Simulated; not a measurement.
BiS:

```
Bi S
1.0
     4.00294    0.00000    0.00000
     0.00000    4.00294    0.00000
     0.00000    0.00000    4.00294
Bi S
1 1
Direct
  0.50000 0.50000 0.50000
  0.00000 0.00000 0.00000
```

The cell was built by a generator and needn't be a form met in nature.

```yaml
Program: an electronic-structure code
Task: relaxation of cell and atoms
Functional: PBEsol
Dispersion: D4
Potentials_or_basis: built-in PAW
Cutoff: "420 eV (not typed: the program's choice for these potentials)"
k_mesh: 7 × 7 × 7
Occupations: fermi-dirac, width 0.05 eV
Spin: no spin polarisation
```

At the start: volume 32.07 Å³/atom.

**Question.** How do energy, volume and symmetry change on relaxing?

**Answer.** It ends after 6 steps and the volume is 21.58 Å³/atom (-32.7 %); space group Pm-3m (No. 221, to 0.05 Å).

Step by step:
| step | energy change (eV) | largest force (eV/Å) | volume (Å³) |
| --- | --- | --- | --- |
| 1 | 0.0000 | 0.0000 | 64.14 |
| 2 | -0.7389 | 0.0000 | 55.11 |
| 3 | -1.2276 | 0.0000 | 47.06 |
| 4 | -1.2822 | 0.0000 | 41.18 |
| 5 | -1.3074 | 0.0000 | 43.16 |
| 6 | -1.3058 | 0.0000 | 43.16 |

Final structure:
```
CELL_PARAMETERS angstrom
3.50769 0.00000 0.00000
0.00000 3.50769 0.00000
0.00000 0.00000 3.50769
ATOMIC_POSITIONS crystal
Bi 0.50000 0.50000 0.50000
S 0.00000 0.00000 0.00000
```

Caveat: the volume moved by over 15 %; the plane-wave basis is chosen anew once the cell has moved, so the energies of steps on either side of that aren't comparable; pairwise dispersion overbinds metals, which lowers pressure and volume; the PAW data sets come from PBE, with cores solved anew for the run's functional, which leaves a small shift of forces and pressure.

Timing: the PBEsol+D4 cell relaxation behind this (2 atoms in its input) took 2.3 s (wall time) on 2 threads of AMD EPYC 9R45 (Zen 5), with a peak memory of 0.4 GiB. Launch command: `dft run input.yaml --threads 2 --pin off --max-ram 5632MiB --backend cpu --events-out ev --progress --plain --runs-dir out`. The host was shared with other jobs. The program was a development build.
